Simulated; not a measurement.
# CoPb3: one candidate structure

Aim: relax CoPb3 from this start, BiF3 (D0_3) type (Fm-3m, No. 225), and see where it ends.

Program: an electronic-structure code. Level of theory: DFT PBE, scalar-relativistic, plane waves, PAW. These are calculated values, not measurements.

## Step 1: The system as given

Symmetry: Fm-3m, No. 225, cubic system. The conventional cell has a = 7.768 Å, b = 7.768 Å, c = 7.768 Å, α = 90.00°, β = 90.00°, γ = 90.00°. Around Co (site symmetry m-3m) lie 8 Pb at 3.36 Å. Pb (site symmetry m-3m) has 8 Pb at 3.36 Å as nearest neighbours. Around Pb (site symmetry -43m) lie 4 Co at 3.36 Å and 4 Pb at 3.36 Å.

Coordinates:

```cif
data_structure
_symmetry_space_group_name_H-M 'P 1'
_symmetry_Int_Tables_number 1
_cell_length_a 5.4928
_cell_length_b 5.4928
_cell_length_c 5.4928
_cell_angle_alpha 60.000
_cell_angle_beta 60.000
_cell_angle_gamma 60.000
_cell_volume 117.19
loop_
_atom_site_label
_atom_site_type_symbol
_atom_site_fract_x
_atom_site_fract_y
_atom_site_fract_z
_atom_site_occupancy
Co1 Co 0.00000 0.00000 0.00000 1
Pb1 Pb 0.50000 0.50000 0.50000 1
Pb2 Pb 0.25000 0.25000 0.25000 1
Pb3 Pb 0.75000 0.75000 0.75000 1
```

## Step 2: A first look at the start

File input.yaml:

```yaml
crystal:
  lattice:
    - [0.0, 3.8840159704, 3.8840159704]
    - [3.8840159704, 0.0, 3.8840159704]
    - [3.8840159704, 3.8840159704, 0.0]
  atoms:
    - { symbol: Co, position: [0.0, 0.0, 0.0], spin: 3.0 }
    - { symbol: Pb, position: [0.5, 0.5, 0.5] }
    - { symbol: Pb, position: [0.25, 0.25, 0.25] }
    - { symbol: Pb, position: [0.75, 0.75, 0.75] }
basis:
  ecutwfc: 420
kpoints:
  mp_grid: { grid: [4, 4, 4] }
hamiltonian:
  xc: pbe
scf:
  occupations: { method: gaussian, width: 0.1 }
  lower_state_search: "off"
output:
  forces: true
  stress: true
  eigenvalues: true
  populations: true
magnetization:
  spin_polarized: true
```

The run is started by

```sh
$ dft run input.yaml --threads 1 --pin off --max-ram 2560MiB --backend cpu --events-out ev --progress --plain --runs-dir out
```

The log of the run (excerpt; [...] marks lines left out):

```text
Warning: RAYON_NUM_THREADS=1 ignored (pool sized by the plan → 1); use --threads N
[...]
Pseudopotentials: kind: paw
Pseudopotential: Co, paw, valence charge 17, recommended cutoff 420 eV (normal), Co.paw
Pseudopotential: Pb, paw, valence charge 14, recommended cutoff 420 eV (normal), Pb.paw
Functional definition: PBE
[...]
Crystal: 4 atoms, lattice volume = 117.185 Å³
Basis set: ecut = 420 eV, 2277 PW (Γ), exchange–correlation on 80×80×80 points (8 copies of the dense FFT grid, shifted against one another)
Bands: 38, of which v1, the nominal top of the filled ones, is band 30 counted from 1 (29 counted from 0)
Symmetry: 48 space group operations
Space group: Fm-3m (ITA 225), of the structure as read, at distance tolerance 4.9e-5 Å
[...]
Fermi energy:    9.641260 eV
[...]
--- Forces (eV/Å), atoms counted from 1 ---
  atom   1  Co    -0.00000000    -0.00000000     0.00000000
  atom   2  Pb     0.00000000    -0.00000000    -0.00000000
  atom   3  Pb     0.00000000    -0.00000000     0.00000000
  atom   4  Pb     0.00000000    -0.00000000    -0.00000000
[...]
--- Stress (GPa, compression-positive) ---
       -4.478186      -0.000000      -0.000000
        0.000000      -4.478186       0.000000
       -0.000000      -0.000000      -4.478186
  P = ⅓ Tr σ = -4.4782 GPa (-44.782 kbar)
--- Band table (eV; the first three rows and the last of 16) ---
[...]
--- Löwdin populations: 4 sites ---
  site symbol       q [e]    m [muB]
     0     Co     16.4916     1.7821
     1     Pb     13.9913     0.0189
     2     Pb     14.1384    -0.1565
     3     Pb     14.1384    -0.1565
  spilling = 0.004074 (of n_electrons = 59.000000)
```

Wall time 5.5 s (1 thread of Intel Xeon 6975P-C (Granite Rapids), shared host); peak memory 0.47 GiB.

Per atom:

```csv
atom,moment in the atom's sphere (μB),Löwdin electrons
Co1,1.79,16.49
Pb2,0.00,13.99
Pb3,-0.07,14.14
Pb4,-0.07,14.14
```

The Löwdin counts miss 0.24 of the 59 electrons, which the atomic orbitals do not span, so they are no charges.

Read-out: pressure -4.5 GPa, largest force 0.00 eV/Å, gap on this mesh none (metal). With stress or forces this large, a rough relaxation on a coarse mesh goes ahead of the careful one.

## Step 3: A loose first relaxation

Changes to input.yaml since step 2:

```diff
@@ -6,3 +6,3 @@
   atoms:
-    - { symbol: Co, position: [0.0, 0.0, 0.0], spin: 3.0 }
+    - { symbol: Co, position: [0.0, 0.0, 0.0], spin: 1.97 }
     - { symbol: Pb, position: [0.5, 0.5, 0.5] }
@@ -26 +26,6 @@
   spin_polarized: true
+relax:
+  adjacent_minimum: "off"
+  f_tol: 0.04
+  max_steps: 70
+  cell: { stress_tol: 0.4 }
```

The run is started by

```sh
$ dft run input.yaml --threads 1 --pin off --max-ram 2560MiB --backend cpu --events-out ev --progress --plain --runs-dir out
```

The log of the run:

```text
Warning: RAYON_NUM_THREADS=1 ignored (pool sized by the plan → 1); use --threads N
Engine: dft, x86_64-unknown-linux-gnu
Pseudopotentials: kind: paw
Pseudopotential: Co, paw, valence charge 17, recommended cutoff 420 eV (normal), Co.paw
Pseudopotential: Pb, paw, valence charge 14, recommended cutoff 420 eV (normal), Pb.paw
Functional definition: PBE
  parameter kappa = 0.804
  parameter beta = 0.06672455060314922
  exchange = pbe_x(kappa = kappa, mu = beta*pi^2/3)
  correlation = pbe_c(beta = beta)
Crystal: 4 atoms, lattice volume = 117.185 Å³
Basis set: ecut = 420 eV, 2277 PW (Γ), exchange–correlation on 80×80×80 points (8 copies of the dense FFT grid, shifted against one another)
Bands: 37, of which v1, the nominal top of the filled ones, is band 30 counted from 1 (29 counted from 0)
Symmetry: 48 space group operations
Space group: Fm-3m (ITA 225), of the structure as read, at distance tolerance 4.9e-5 Å
Magnetic group: BNS 225.116 (UNI 1618), of the structure as read, at distance tolerance 4.9e-5 Å
k-points: 8 of 64
Non-local potential: Co, projectors of the file, l = 0: 3, l = 1: 2, l = 2: 3, l = 3: 1
Non-local potential: Pb, projectors of the file, l = 0: 2, l = 1: 2, l = 2: 2, l = 3: 2
PAW form: soft (Blöchl's): semilocal exchange-correlation on the pseudo side does not see the compensation charge
PAW one-centre angular grid: Co, 590 points (default); XC on 64 Gauss nodes
PAW one-centre angular grid: Pb, 590 points (default); XC on 64 Gauss nodes
Initial density: superposition of atomic densities (chi_scale 0.1, normalization cell)
Starting moments: Σ|m| = 1.97 μB on 1 of 4 sites
Initial wavefunctions: pseudopotential atomic-orbital guess
Functional: x = pbe(κ = 0.804, μ = 0.2195149727645171), c = pbe(β = 0.06672455060314922)
SCF iter   1: F=—  HF=-40846.794630 eV  |F-HF|=—  |Δ(HF+E_count)|=         —  Δρ=1.77e-1 (↑3.97e-2 ↓1.77e-1)  dr2=5.39e1  dr2_m=5.25e0  M=0.174 μB ∫|m|=0.277 μB  β_m=0.30  ethr=3.10e-3  ⟨swp⟩=8.5  Hψ=2539  notcnv=0
preconditioner: auto → Resta (q_TF=auto, 2.433 Å⁻¹)  ε∞=4.1  [insulator: Δε(μ)=0.155 eV  Ē_g=13.872 eV  σ=0.100 eV  W_gap=0.59  n_scr=26 (ndim 8)  ℏωp=24.5 eV  f_vac=0.000  D(μ)=2.93/eV (n_scr^D=14)  ε∞_Penn≈4.1]
spin=Collinear: Resta preconditioning applied to the charge; magnetization (m = ρ↑ − ρ↓) channel mixes plain (no charge-response kernel on spin).
SCF iter   2: F=—  HF=-40854.975702 eV  |F-HF|=—  |Δ(HF+E_count)|=    8.18e0  Δρ=2.58e-1 (↑2.52e-1 ↓2.58e-1)  dr2=2.76e2  dr2_m=5.83e-2  M=1.837 μB ∫|m|=2.004 μB  β_m=1.00  ethr=3.10e-3  ⟨swp⟩=3.9  Hψ=1480  notcnv=0  defer=30
preconditioner: auto → Kerker (q_TF=auto, 2.433 Å⁻¹)  [metal: Δε(μ)=0.123 eV  Ē_g=14.776 eV  σ=0.100 eV  W_gap=0.46  n_scr=26 (ndim 8)  ℏωp=24.5 eV  f_vac=0.000  D(μ)=4.58/eV (n_scr^D=26)]
spin=Collinear: Kerker preconditioning applied to the charge; magnetization (m = ρ↑ − ρ↓) channel mixes plain (no charge-response kernel on spin).
SCF iter   3: F=—  HF=-40843.058117 eV  |F-HF|=—  |Δ(HF+E_count)|=    1.19e1  Δρ=5.40e-2 (↑1.60e-2 ↓5.40e-2)  dr2=7.80e0  dr2_m=4.14e-1  M=1.173 μB ∫|m|=1.173 μB  β_m=0.30  ethr=3.10e-3  ⟨swp⟩=3.6  Hψ=1464  notcnv=0  defer=22
SCF iter   4: F=—  HF=-40842.774908 eV  |F-HF|=—  |Δ(HF+E_count)|=   2.83e-1  Δρ=1.42e-2 (↑9.27e-3 ↓1.42e-2)  dr2=2.06e-1  dr2_m=1.22e-1  M=1.436 μB ∫|m|=1.660 μB  β_m=1.00  ethr=3.10e-3  ⟨swp⟩=2.1  Hψ=768  notcnv=0  defer=25
SCF iter   5: F=—  HF=-40842.807650 eV  |F-HF|=—  |Δ(HF+E_count)|=   3.27e-2  Δρ=2.97e-2 (↑1.76e-2 ↓2.97e-2)  dr2=2.19e0  dr2_m=4.20e-2  M=1.291 μB ∫|m|=1.444 μB  β_m=0.30  ethr=3.49e-4  ⟨swp⟩=2.0  Hψ=1193  notcnv=0  defer=29
SCF iter   6: F=—  HF=-40842.783349 eV  |F-HF|=—  |Δ(HF+E_count)|=   2.43e-2  Δρ=3.85e-2 (↑2.11e-3 ↓3.85e-2)  dr2=1.60e0  dr2_m=4.33e-1  M=1.663 μB ∫|m|=2.126 μB  β_m=1.00  ethr=3.49e-4  ⟨swp⟩=2.0  Hψ=1128  notcnv=0  defer=29
SCF iter   7: F=—  HF=-40842.679293 eV  |F-HF|=—  |Δ(HF+E_count)|=   1.04e-1  Δρ=7.35e-3 (↑7.35e-3 ↓3.18e-3)  dr2=3.17e-2  dr2_m=2.88e-2  M=1.459 μB ∫|m|=2.031 μB  β_m=0.30  ethr=3.49e-4  ⟨swp⟩=2.1  Hψ=1031  notcnv=0  defer=25
SCF iter   8: F=—  HF=-40842.741428 eV  |F-HF|=—  |Δ(HF+E_count)|=   6.21e-2  Δρ=1.76e-2 (↑1.30e-3 ↓1.76e-2)  dr2=3.48e-1  dr2_m=8.00e-2  M=1.428 μB ∫|m|=1.834 μB  β_m=0.30  ethr=5.37e-5  ⟨swp⟩=2.0  Hψ=1043  notcnv=0  defer=25
SCF iter   9: F=—  HF=-40842.753152 eV  |F-HF|=—  |Δ(HF+E_count)|=   1.17e-2  Δρ=5.29e-3 (↑7.57e-4 ↓5.29e-3)  dr2=3.20e-2  dr2_m=7.16e-3  M=1.439 μB ∫|m|=1.949 μB  β_m=1.00  ethr=5.37e-5  ⟨swp⟩=2.0  Hψ=753  notcnv=0  defer=25
SCF iter  10: F=—  HF=-40842.770625 eV  |F-HF|=—  |Δ(HF+E_count)|=   1.75e-2  Δρ=2.65e-3 (↑2.65e-3 ↓8.61e-4)  dr2=3.92e-3  dr2_m=2.89e-3  M=1.440 μB ∫|m|=1.990 μB  β_m=1.00  ethr=5.37e-5  ⟨swp⟩=1.6  Hψ=645  notcnv=0  defer=25
SCF iter  11: F=—  HF=-40842.773643 eV  |F-HF|=—  |Δ(HF+E_count)|=   3.02e-3  Δρ=2.24e-3 (↑9.60e-4 ↓2.24e-3)  dr2=2.05e-3  dr2_m=2.65e-3  M=1.445 μB ∫|m|=2.042 μB  β_m=1.00  ethr=6.65e-6  ⟨swp⟩=1.5  Hψ=594  notcnv=0  defer=25
SCF iter  12: F=—  HF=-40842.775941 eV  |F-HF|=—  |Δ(HF+E_count)|=   2.30e-3  Δρ=1.84e-3 (↑1.77e-4 ↓1.84e-3)  dr2=4.23e-3  dr2_m=7.60e-4  M=1.447 μB ∫|m|=2.071 μB  β_m=1.00  ethr=3.48e-6  ⟨swp⟩=1.6  Hψ=607  notcnv=0  defer=25
SCF iter  13: F=—  HF=-40842.778440 eV  |F-HF|=—  |Δ(HF+E_count)|=   2.50e-3  Δρ=1.34e-3 (↑4.36e-4 ↓1.34e-3)  dr2=3.17e-3  dr2_m=2.57e-4  M=1.448 μB ∫|m|=2.085 μB  β_m=0.30  ethr=3.48e-6  ⟨swp⟩=1.5  Hψ=591  notcnv=0  defer=25
Mixer restart at iter 13: flushing history
spin-set hold released at iteration 13 (site moments contracting): the magnetisation degrees of freedom join the quasi-Newton model from the next iteration; the mixer history was flushed
SCF iter  14: F=—  HF=-40842.780903 eV  |F-HF|=—  |Δ(HF+E_count)|=   2.46e-3  Δρ=1.15e-3 (↑6.73e-4 ↓1.15e-3)  dr2=2.49e-3  dr2_m=1.52e-4  M=1.443 μB ∫|m|=2.064 μB  β_m=0.37  ethr=3.48e-6  ⟨swp⟩=2.0  Hψ=852  notcnv=0  defer=25
SCF iter  15: F=—  HF=-40842.783306 eV  |F-HF|=—  |Δ(HF+E_count)|=   2.40e-3  Δρ=4.08e-3 (↑6.07e-4 ↓4.08e-3)  dr2=2.28e-2  dr2_m=3.32e-3  M=1.459 μB ∫|m|=2.130 μB  β_m=0.08  ethr=3.48e-6  ⟨swp⟩=2.0  Hψ=1043  notcnv=0  defer=25  recentre
SCF iter  16: F=—  HF=-40842.782329 eV  |F-HF|=—  |Δ(HF+E_count)|=   9.77e-4  Δρ=7.25e-4 (↑4.59e-4 ↓7.25e-4)  dr2=1.40e-4  dr2_m=2.53e-4  M=1.445 μB ∫|m|=2.085 μB  β_m=0.21  ethr=3.48e-6  ⟨swp⟩=2.0  Hψ=656  notcnv=0  defer=25
SCF iter  17: F=—  HF=-40842.784856 eV  |F-HF|=—  |Δ(HF+E_count)|=   2.53e-3  Δρ=9.19e-4 (↑1.06e-4 ↓9.19e-4)  dr2=2.44e-4  dr2_m=2.41e-4  M=1.445 μB ∫|m|=2.102 μB  β_m=0.35  ethr=2.38e-7  ⟨swp⟩=2.0  Hψ=1072  notcnv=0  defer=25
SCF iter  18: F=—  HF=-40842.788044 eV  |F-HF|=—  |Δ(HF+E_count)|=   3.19e-3  Δρ=1.11e-3 (↑2.49e-4 ↓1.11e-3)  dr2=2.43e-4  dr2_m=3.88e-4  M=1.448 μB ∫|m|=2.129 μB  β_m=0.30  ethr=2.38e-7  ⟨swp⟩=2.2  Hψ=1104  notcnv=0  defer=25
SCF iter  19: F=—  HF=-40842.791274 eV  |F-HF|=—  |Δ(HF+E_count)|=   3.23e-3  Δρ=1.17e-3 (↑3.35e-4 ↓1.17e-3)  dr2=7.91e-4  dr2_m=3.92e-4  M=1.454 μB ∫|m|=2.141 μB  β_m=0.31  ethr=2.38e-7  ⟨swp⟩=2.6  Hψ=1139  notcnv=0  defer=25
SCF iter  20: F=—  HF=-40842.793428 eV  |F-HF|=—  |Δ(HF+E_count)|=   2.15e-3  Δρ=1.32e-3 (↑4.74e-4 ↓1.32e-3)  dr2=1.29e-3  dr2_m=6.23e-4  M=1.467 μB ∫|m|=2.167 μB  β_m=0.50  ethr=2.38e-7  ⟨swp⟩=3.0  Hψ=1127  notcnv=0  defer=25
SCF iter  21: F=—  HF=-40842.792725 eV  |F-HF|=—  |Δ(HF+E_count)|=   7.03e-4  Δρ=1.01e-3 (↑1.01e-4 ↓1.01e-3)  dr2=5.71e-4  dr2_m=2.78e-4  M=1.449 μB ∫|m|=2.147 μB  β_m=0.75  ethr=2.38e-7  ⟨swp⟩=3.0  Hψ=1150  notcnv=0  defer=25
SCF iter  22: F=—  HF=-40842.794001 eV  |F-HF|=—  |Δ(HF+E_count)|=   1.28e-3  Δρ=6.01e-4 (↑8.27e-5 ↓6.01e-4)  dr2=3.85e-4  dr2_m=8.17e-5  M=1.451 μB ∫|m|=2.159 μB  β_m=0.88  ethr=2.38e-7  ⟨swp⟩=2.0  Hψ=1108  notcnv=0  defer=25
SCF iter  23: F=—  HF=-40842.794127 eV  |F-HF|=—  |Δ(HF+E_count)|=   1.26e-4  Δρ=2.02e-4 (↑1.10e-5 ↓2.02e-4)  dr2=1.45e-5  dr2_m=1.12e-5  M=1.452 μB ∫|m|=2.167 μB  β_m=0.69  ethr=2.38e-7  ⟨swp⟩=2.0  Hψ=650  notcnv=0  defer=25
SCF iter  24: F=—  HF=-40842.794162 eV  |F-HF|=—  |Δ(HF+E_count)|=   3.52e-5  Δρ=5.80e-5 (↑1.02e-5 ↓5.80e-5)  dr2=2.97e-6  dr2_m=7.26e-7  M=1.454 μB ∫|m|=2.171 μB  β_m=0.84  ethr=2.46e-8  ⟨swp⟩=2.0  Hψ=1053  notcnv=0  defer=25
SCF iter  25: F=—  HF=-40842.794165 eV  |F-HF|=—  |Δ(HF+E_count)|=   2.39e-6  Δρ=1.60e-5 (↑2.64e-6 ↓1.60e-5)  dr2=2.42e-7  dr2_m=5.55e-8  M=1.454 μB ∫|m|=2.171 μB  β_m=0.92  ethr=5.04e-9  ⟨swp⟩=2.0  Hψ=1035  notcnv=0  defer=25
SCF iter  26: F=-40842.794165 eV  HF=-40842.794165 eV  |F-HF|=5.24e-10  |Δ(HF+E_count)|=   1.64e-7  Δρ=3.96e-7 (↑3.96e-7 ↓3.32e-7)  dr2=1.08e-9  dr2_m=4.98e-11  M=1.454 μB ∫|m|=2.170 μB  ethr=1.69e-10  ⟨swp⟩=7.9  Hψ=2804  notcnv=0
SCF 1 converged in 26 iterations: F = -40842.794165 eV  dr2 = 1.08e-9
relax step   1: F+E_penalty+E_count = -40842.79416502 eV  Δ(F+E_penalty+E_count) = +0.000e0 eV  max|allowed force component| = 5.320e-17 eV/Å  Δτ_max = 0.0000 Å  P = -4.478 GPa  Ω = 117.185 Å³  (26 SCF iters, dr2 threshold 1.00e-7 eV, accepted)
[... 24 lines left out ...]
relax step   2: F+E_penalty+E_count = -40843.00903369 eV  Δ(F+E_penalty+E_count) = -2.149e-1 eV  max|allowed force component| = 1.735e-16 eV/Å  Δτ_max = 0.0000 Å  P = -0.174 GPa  Ω = 104.155 Å³  energy of the carried Pulay correction = +2.911e-3 eV  (13 SCF iters, dr2 threshold 4.00e-7 eV, accepted)
[... 16 lines left out ...]
relax step   3: F+E_penalty+E_count = -40843.00649605 eV  Δ(F+E_penalty+E_count) = +2.538e-3 eV  max|allowed force component| = 2.059e-16 eV/Å  Δτ_max = 0.0000 Å  P = -0.183 GPa  Ω = 104.155 Å³  stress off target by 1.83e-1 GPa  SCF on the basis re-selected at this cell (its energy is not comparable with the rows above)  (10 SCF iters)
basis re-selected at this cell: Δ(F+E_penalty+E_count) = +2.538e-3 eV, ΔP = -0.009 GPa vs the last step (what re-selecting the basis moved, of the pressure what is left beyond the Pulay correction that the steps carried, after the strain that the cell walked since its last selection, with what the two solves' SCF thresholds leave and, on support functions, any second-order correction that the steps lacked; it is no measure of the basis error at this ecutwfc). The dense FFT grid was sized anew with the basis: this SCF ran on 36×36×36 points, the steps before it on 40×40×40, so part of this shift can come from that change (see relax.cell in the input reference). This SCF's stress stands 1.83e-1 GPa from its target on what of the cell is left free (relax.cell.stress_tol is 4.00e-1 GPa) and its largest allowed force component is 2.06e-16 eV/Å (relax.f_tol is 4.00e-2 eV/Å): within both
SCF converged after 10 iterations
Magnetization: 1.4375 μB (30.2187 up, 28.7813 down)
Absolute magnetization: 1.9397 μB (∫|ρ↑−ρ↓|, with the PAW one-centre terms)
Spin contamination: 0.1944 ħ² per cell (⟨S²⟩ above its minimum at these occupations)
Per-site moments (μB) at R_I (Å): [(1.665852690886383, 1.3340484936694792), (0.010550235920589493, 1.3340484936694794), (-0.0454560908565856, 1.3340484936694792), (-0.04545609085658556, 1.3340484936694794)]
Free energy (F): -40843.006496 eV
Harris-Foulkes:  -40843.006496 eV  (|F-HF|=9.90e-10)
Internal energy: -40842.985533 eV  (E = F + TS)
E sigma→0 (E₀):  -40842.996014 eV
Entropy (-TS):   -0.020964 eV (-5.241 meV/atom)
Fermi energy:    11.254397 eV
--- Per-component energies (eV) ---
  E_band       = -446.830020
  E_kinetic    = 1315.593736
  E_local      = -6800.282331  (includes V_loc(G=0)·N_el)
  E_nonlocal   = 1516.289067
  E_hartree    = 2813.108200
  E_xc         = -816.937223
  E_vxc        = -596.818171  (∫ρ·V_xc dr)
  E_paw        = -32740.739101  (= ΣΔE_a)
  E_vpaw       = -1507.831479  (= ΣTr[D̂ρ^β])
  E_aug_tail   = 0.000251  (compensation charges beyond the density's cutoff)
  E_ewald      = -6130.018132
  E_smearing   = -0.020964  (= −TS)
  E_closure    = 0.000000  (closes the sum)
  Σ components = -40843.006496   (vs F -40843.006496, Δ=0.00e0)
--- Forces (eV/Å), atoms counted from 1 ---
  atom   1  Co    -0.00000000     0.00000000     0.00000000
  atom   2  Pb     0.00000000    -0.00000000     0.00000000
  atom   3  Pb    -0.00000000    -0.00000000    -0.00000000
  atom   4  Pb     0.00000000     0.00000000    -0.00000000
  max |Σ_I F_I| component: 4.63e-17 eV/Å
--- Stress (GPa, compression-positive) ---
       -0.182521      -0.000000      -0.000000
       -0.000000      -0.182521      -0.000000
       -0.000000      -0.000000      -0.182521
  P = ⅓ Tr σ = -0.1825 GPa (-1.825 kbar)
--- Band table (eV; the first three rows and the last of 16) ---
  k-point 0 ↑: bands = ["-83.9988", "-47.3133", "-47.3133", "-47.3133", "-5.7734", "-5.7734", "-5.7734", "-5.7548", "-5.7548", "-5.5171", "-5.5171", "-5.5171", "-5.4163", "-5.4163", "-5.3204", "-5.3204", "-5.3079", "-5.3079", "-5.3079", "-0.2826", "4.8506", "6.1482", "8.8893", "8.8893", "8.8893", "9.7307", "9.7307", "10.9162", "10.9162", "10.9162", "11.5702", "11.5702", "11.5702", "13.0853", "13.1604", "13.1604", "13.1604"]
[... 3 lines left out ...]
--- Relaxed structure (2 steps of the walk, 2 accepted, 1 SCFs on fresh bases) ---
  F+E_penalty+E_count = -40843.00649605 eV   max|allowed force component| = 2.059e-16 eV/Å   (the final SCF, on the basis selected at the relaxed cell)
  cell:  # Å, volume = 104.1552 Å³
    - [-7.260905146876214e-34, 3.7343673063373997, 3.7343673063373997]
    - [3.7343673063373997, -4.84060343125081e-34, 3.7343673063373997]
    - [3.7343673063373997, 3.7343673063373997, -1.9107645123358458e-34]
  atoms:
    - { symbol: Co, position: [3.3883798076378037e-34, -4.049527087176887e-34, -2.8098759380411056e-34] }
    - { symbol: Pb, position: [0.49999999999999994, 0.49999999999999994, 0.49999999999999994] }
    - { symbol: Pb, position: [0.24999999999999997, 0.24999999999999997, 0.24999999999999997] }
    - { symbol: Pb, position: [0.75, 0.75, 0.75] }
--- Löwdin populations: 4 sites ---
  site symbol       q [e]    m [muB]
     0     Co     16.5063     1.6455
     1     Pb     13.9829     0.0315
     2     Pb     14.1181    -0.1042
     3     Pb     14.1181    -0.1042
  spilling = 0.004655 (of n_electrons = 59.000000)
```

Wall time 14 s (1 thread of Intel Xeon 6975P-C (Granite Rapids), shared host); peak memory 0.49 GiB.

The steps of the relaxation:

```csv
step,E - E(step 1) (eV/cell),largest force component (eV/Å),pressure (GPa),volume (Å³)
1,0.0000,0.0000,-4.48,117.19
2,-0.2149,0.0000,-0.17,104.16
3,-0.2123,0.0000,-0.18,104.16
```

Step 1 is the start. Step 3 repeats the geometry before it on a plane-wave basis chosen anew for that cell, so its energy need not be comparable with the rows above.

Lengths and angles in the start's conventional setting:

|  | before | after | change |
| --- | --- | --- | --- |
| a (Å) | 7.768 | 7.469 | -3.9 % |
| b (Å) | 7.768 | 7.469 | -3.9 % |
| c (Å) | 7.768 | 7.469 | -3.9 % |
| volume (Å³/atom) | 29.30 | 26.04 | -11.1 % |
| shortest distance (Å) | 3.364 | 3.234 | -3.9 % |
| space group (0.01 Å) | Fm-3m | Fm-3m | same |

Forces and stress were held to the start's 48 operations: a distortion of lower symmetry was not tested.

Per atom:

```csv
atom,moment in the atom's sphere (μB),Löwdin electrons
Co1,1.67,16.51
Pb2,0.01,13.98
Pb3,-0.05,14.12
Pb4,-0.05,14.12
```

The Löwdin counts miss 0.27 of the 59 electrons, which the atomic orbitals do not span, so they are no charges.

(Continued in part 2 of 3.)
